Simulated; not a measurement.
# RbAl: what a guessed cell relaxes into

The task: take a trial cell of RbAl to zero force and stress.

Program: an electronic-structure code. Level of theory: DFT PBE, scalar-relativistic, plane waves, PAW. These are calculated values, not measurements.

2 further runs of the same task are left out: 1 that didn't finish, 1 set aside as unsound or not needed.

## 1. The structure to begin with

Symmetry: P4/mmm, No. 123, tetragonal system. The conventional cell has a = 5.299 Å, b = 5.299 Å, c = 14.000 Å, α = 90.00°, β = 90.00°, γ = 90.00°. Rb (site symmetry 4/mmm) is surrounded by 4 Al at 3.75 Å. Al (site symmetry 4/mmm) is surrounded by 4 Rb at 3.75 Å.

As a file:

```
Rb Al
1.0
     5.29929    0.00000    0.00000
     0.00000    5.29929    0.00000
     0.00000    0.00000   14.00000
Rb Al
1 1
Direct
  0.00000 0.00000 0.50000
  0.50000 0.50000 0.50000
```

Recipe of the guess: random sheet by layer group and Wyckoff sites. Its size is a rough estimate.

Only a and b are periodic; c spans vacuum, so the box's volume, pressure and space group aren't properties of the sheet.

## 2. The guess as it stands, on a coarse mesh

Input file input.yaml:

```yaml
crystal:
  lattice:
    - [5.299289, 0.0, 0.0]
    - [0.0, 5.299289, 0.0]
    - [0.0, 0.0, 14.0]
  atoms:
    - { symbol: Rb, position: [0.0, 0.0, 0.5] }
    - { symbol: Al, position: [0.5, 0.5, 0.5] }
  periodic: [true, true, false]
basis:
  ecutwfc: 420
kpoints:
  mp_grid: { grid: [4, 4, 1] }
hamiltonian:
  xc: pbe
scf:
  occupations: { method: gaussian, width: 0.1 }
  lower_state_search: "off"
output:
  forces: true
  stress: true
  eigenvalues: true
```

On the command line:

```sh
> dft run input.yaml --threads 1 --pin off --max-ram 2048MiB --backend cpu --events-out ev --progress --plain --runs-dir out
```

Standard output, cut to the lines that bear on the results:

```text
[...]
SCF converged after 8 iterations
Free energy (F): -3802.508591 eV
[...]
E sigma→0 (E₀):  -3802.497201 eV
Entropy (-TS):   -0.022779 eV (-11.390 meV/atom)
Fermi energy:    -2.699741 eV
[...]
--- Forces (eV/Å), atoms counted from 1 ---
  atom   1  Rb     0.00000000     0.00000000     0.00000000
  atom   2  Al    -0.00000000     0.00000000     0.00000000
[...]
--- 2D stress c σ (N/m, compression-positive) ---
        0.006112       0.000000       0.000000
        0.000000       0.006112       0.000000
        0.000000       0.000000       0.000000
  P = ½ c Tr σ = 0.0061 N/m
--- Band table (eV; the first three rows and the last of 6) ---
  k-point 0: bands = ["-30.7696", "-14.9497", "-14.8331", "-14.8331", "-7.4336", "-2.7453", "-1.5328 (-1.5328°)", "-1.5328 (-1.5328°)", "-1.0518", "-0.3638"]
[...]
  ° read free of the cell's end (the report's vacuum.weakly_bound_levels)
```

Wall time 5.8 s (1 thread of Intel Xeon Platinum 8375C at 2.90GHz (Ice Lake), shared host); peak memory 0.59 GiB.

Read-out: largest force 0.00 eV/Å, gap on this mesh none (metal). A guess like this is first relaxed loosely on the coarse mesh.

## 3. Rough relaxation on the coarse mesh

input.yaml: that of step 2 with these lines changed.

```diff
@@ -22 +22,6 @@
   eigenvalues: true
+relax:
+  adjacent_minimum: "off"
+  f_tol: 0.04
+  max_steps: 70
+  cell: { stress_2d_tol: 0.16 }
```

On the command line:

```sh
> dft run input.yaml --threads 1 --pin off --max-ram 2048MiB --backend cpu --events-out ev --progress --plain --runs-dir out
```

Standard output, cut to the lines that bear on the results:

```text
Warning: crystal.periodic: the lattice vector that does not repeat stood 0.000° off the slab's normal, 14.000 Å along it as the deck builds it. The run solves the slab on a vector along the normal, 23.800 Å long, with every atom where it was (on the deck's vector they left 14.00 Å outside [...]
Warning: RAYON_NUM_THREADS=1 ignored (pool sized by the plan → 1); use --threads N
[...]
Pseudopotentials: kind: paw
Pseudopotential: Rb, paw, valence charge 9, recommended cutoff 420 eV (normal), Rb.paw
Pseudopotential: Al, paw, valence charge 3, recommended cutoff 420 eV (normal), Al.paw
Functional definition: PBE
[...]
Crystal: 2 atoms, lattice volume = 668.363 Å³
Basis set: ecut = 420 eV, 13031 PW (Γ), exchange–correlation on 72×72×320 points (8 copies of the dense FFT grid, shifted against one another)
Bands: 10, of which v1, the nominal top of the filled ones, is band 6 counted from 1 (5 counted from 0)
Symmetry: 16 space group operations
Space group: P4/mmm (ITA 123), of the structure as read, at distance tolerance 8.7e-5 Å
k-points: 6 of 16
[...]
Entropy (-TS):   -0.022779 eV (-11.390 meV/atom)
Fermi energy:    -2.699826 eV
[...]
--- Forces (eV/Å), atoms counted from 1 ---
  atom   1  Rb     0.00000000     0.00000000     0.00000000
  atom   2  Al     0.00000000     0.00000000     0.00000000
[...]
--- 2D stress c σ (N/m, compression-positive) ---
        0.006102       0.000000       0.000000
        0.000000       0.006102       0.000000
        0.000000       0.000000       0.000000
  P = ½ c Tr σ = 0.0061 N/m
--- Band table (eV; the first three rows and the last of 6) ---
  k-point 0: bands = ["-30.7696", "-14.9497", "-14.8331", "-14.8331", "-7.4337", "-2.7454", "-1.5329 (-1.5329°)", "-1.5329 (-1.5329°)", "-1.0519", "-0.3639"]
[...]
  ° read free of the cell's end (the report's vacuum.weakly_bound_levels)
--- Relaxed structure (1 steps of the walk, 1 accepted, 1 SCFs on fresh bases) ---
  F+E_penalty+E_count = -3802.50859059 eV   max|allowed force component| = 6.311e-30 eV/Å   (the final SCF, on the basis selected at the relaxed cell)
  cell:  # Å, volume = 668.3626 Å³
    - [5.299289, 0.0, 0.0]
    - [0.0, 5.299289, 0.0]
    - [0.0, 0.0, 23.8]
  atoms:
    - { symbol: Rb, position: [0.0, 0.0, 0.29411764705882354] }
    - { symbol: Al, position: [0.5000000000000001, 0.5000000000000001, 0.29411764705882354] }
```

Wall time 12 s (1 thread of Intel Xeon Platinum 8375C at 2.90GHz (Ice Lake), shared host); peak memory 0.62 GiB.

Step by step:

```csv
step,energy from step 1 (eV/cell),largest force component (eV/Å),area (Å²)
1,0.0000,0.0000,28.082
2,0.0000,0.0000,28.082
```

Step 1 is the start. The plane-wave basis is chosen anew at step 2, where the geometry repeats and the energy can jump. The program itself set the box along c to 23.8 Å, to cut off the images.

```csv
,before,after
a (Å),5.299,5.299
b (Å),5.299,5.299
γ (°),90.0,90.0
area (Å²/atom),14.04,14.04
thickness between outermost nuclei (Å),0.00,0.00
shortest distance (Å),3.747,3.747
layer group,p4/mmm (No. 61),p4/mmm (No. 61)
```

## 4. Relaxation on the finer mesh

The end of the coarse run is the new start.

Input file input.yaml:

```yaml
crystal:
  lattice:
    - [5.299289, 0.0, 0.0]
    - [0.0, 5.299289, 0.0]
    - [0.0, 0.0, 23.8]
  atoms:
    - { symbol: Rb, position: [0.0, 0.0, 0.2941176471] }
    - { symbol: Al, position: [0.5, 0.5, 0.2941176471] }
  periodic: [true, true, false]
basis:
  ecutwfc: 420
kpoints:
  mp_grid: { grid: [10, 10, 1] }
hamiltonian:
  xc: pbe
scf:
  occupations: { method: gaussian, width: 0.1 }
output:
  forces: true
  stress: true
  eigenvalues: true
  write_density: true
  write_potential: true
  elf: true
  volumetric_format: npy
relax:
  adjacent_minimum: "off"
  f_tol: 0.01
  max_steps: 80
  cell: { stress_2d_tol: 0.02 }
```

On the command line:

```sh
> dft run input.yaml --threads 1 --pin off --max-ram 2048MiB --backend cpu --events-out ev --progress --plain --runs-dir out
```

Standard output, cut to the lines that bear on the results:

```text
Warning: RAYON_NUM_THREADS=1 ignored (pool sized by the plan → 1); use --threads N
[...]
[... 4 set-up lines as earlier in the session ...]
[...]
Crystal: 2 atoms, lattice volume = 668.363 Å³
Basis set: ecut = 420 eV, 13031 PW (Γ), exchange–correlation on 72×72×320 points (8 copies of the dense FFT grid, shifted against one another)
Bands: 10, of which v1, the nominal top of the filled ones, is band 6 counted from 1 (5 counted from 0)
[... 2 set-up lines as earlier in the session ...]
k-points: 21 of 100
[...]
SCF iter   1: F=—  HF=-3802.537882 eV  |F-HF|=—  |Δ(HF+E_count)|=         —  Δρ=9.01e-4  dr2=2.18e-2  ethr=1.77e-3  ⟨swp⟩=10.4  Hψ=2176  notcnv=0
[...]
  atom   2  Al     0.00000000     0.00000000     0.00000000
[...]
--- 2D stress c σ (N/m, compression-positive) ---
        0.003838       0.000000       0.000000
        0.000000       0.003838       0.000000
        0.000000       0.000000       0.000000
  P = ½ c Tr σ = 0.0038 N/m
--- Band table (eV; the first three rows and the last of 21) ---
  k-point 0: bands = ["-30.9490", "-15.1197", "-15.0207", "-15.0207", "-7.6309", "-2.8953", "-1.6565 (-1.6565°)", "-1.6565 (-1.6565°)", "-1.1242", "-0.5710"]
[...]
  ° read free of the cell's end (the report's vacuum.weakly_bound_levels)
--- Relaxed structure (3 steps of the walk, 3 accepted, 1 SCFs on fresh bases) ---
  F+E_penalty+E_count = -3802.53906248 eV   max|allowed force component| = 3.451e-31 eV/Å   (the final SCF, on the basis selected at the relaxed cell)
  cell:  # Å, volume = 652.3452 Å³
    - [5.235404735992802, -1.0505818113306769e-33, 0.0]
    - [-1.0505818113306769e-33, 5.235404735992802, 0.0]
    - [0.0, 0.0, 23.8]
  atoms:
    - { symbol: Rb, position: [3.098805590487035e-48, 0.0, 0.2941176471] }
    - { symbol: Al, position: [0.5, 0.5, 0.2941176471] }
```

Run time: 54 s. Hardware: 1 thread of Intel Xeon Platinum 8375C at 2.90GHz (Ice Lake), shared host; peak memory 0.73 GiB.

Relaxation path:

```csv
step,energy from step 1 (eV/cell),largest force component (eV/Å),area (Å²)
1,0.0000,0.0000,28.082
2,-0.0004,0.0000,28.010
3,-0.0020,0.0000,27.409
4,-0.0020,0.0000,27.409
```

Step 1 is the start. The plane-wave basis is chosen anew at step 4, where the geometry repeats and the energy can jump.

```csv
,before,after
a (Å),5.299,5.235
b (Å),5.299,5.235
γ (°),90.0,90.0
area (Å²/atom),14.04,13.70
thickness between outermost nuclei (Å),0.00,0.00
shortest distance (Å),3.747,3.702
layer group,p4/mmm (No. 61),p4/mmm (No. 61)
```

Density in a lattice plane of the grid's cell (edges 5.24 and 5.24 Å, at 0.294 of the third edge), which holds Rb and Al.

Ten even steps from '0' (0.03 e/Å³) to '9' (2.04 e/Å³):
```
799741000000000000014799
998521000000000000012589
654210000000000000001245
221100000000000000000112
000000000000000000000000
000000000000000000000000
000000000000000000000000
000000000000000000000000
000000000000000000000000
000000000000000000000000
000000000000000000000000
000000000000000000000000
000000000000000000000000
000000000000000000000000
000000000000000000000000
221100000000000000000112
654210000000000000001245
998521000000000000012589
799741000000000000014799
469842000000000000024896
```
Columns run along the first of these edges and rows up along the second, over one cell in 24 and 20 even steps from the bottom left corner. Atoms in the plane (fractional): Rb at (0.00, 0.00), Al at (0.50, 0.50).

ELF in the same plane.

Ten even steps from ' ' (0.01) to '@' (0.95):
```
::==##@@%%##--..  ..::------::..  ..--##%%@@##==
##%%%%@@%%++::    ..--==++==--..    ::++%%@@%%%%
@@@@@@%%**::..  ..--++**##**++--..  ..::**%%@@@@
%%##**++::..  ..--**##%%%%%%##**--..  ..::++**##
==--::..    ..==##%%@@@@@@@@@@%%##==..    ..::--
        ..::==##%%@@@@@@@@@@@@@@%%##==::..      
      ..--++##@@@@@@@@%%%%%%@@@@@@@@##++--..    
....::--++##%%@@@@@@**--::--**@@@@@@%%##++--::..
::::==++##%%@@@@@@##----++----##@@@@@@%%##++==::
----==**##%%@@@@@@**::**@@**::**@@@@@@%%##**==--
::::==++##%%@@@@@@##----++----##@@@@@@%%##++==::
....::--++##%%@@@@@@**--::--**@@@@@@%%##++--::..
      ..--++##@@@@@@@@%%%%%%@@@@@@@@##++--..    
        ..::==##%%@@@@@@@@@@@@@@%%##==::..      
==--::..    ..==##%%@@@@@@@@@@%%##==..    ..::--
%%##**++::..  ..--**##%%%%%%##**--..  ..::++**##
@@@@@@%%**::..  ..--++**##**++--..  ..::**%%@@@@
##%%%%@@%%++::    ..--==++==--..    ::++%%@@%%%%
::==##@@%%##--..  ..::------::..  ..--##%%@@##==
  ..**%%@@##==..    ..::--::..    ..==##@@%%**..
```
Columns run along the first of these edges and rows up along the second, over one cell in 24 and 20 even steps from the bottom left corner. Atoms in the plane (fractional): Rb at (0.00, 0.00), Al at (0.50, 0.50).

Both are smooth fields of the valence electrons: close to the nuclei they are not physical.

Outside the cores ELF peaks at 0.94 beside Al, off the lines to its neighbours, 1.1 Å from Al.

## 5. Outcome

| quantity | value |
| --- | --- |
| symmetry at the end (tolerance 0.05 Å) | layer group p4/mmm (No. 61) |
| relaxed cell | a = 5.235 Å, b = 5.235 Å, γ = 90.0° |
| area | 13.70 Å²/atom |
| thickness between outermost nuclei | 0.00 Å |
| energy over the elements | +1.16 eV/atom |
| gap on the mesh | none (metal) |

The layer group p4/mmm (No. 61) is kept, and the area per atom shrinks by 2.4 % from the first guess. With a positive formation energy it can't be a ground state. No finished test with a distortion of lower symmetry is shown, so the end may be a saddle point.
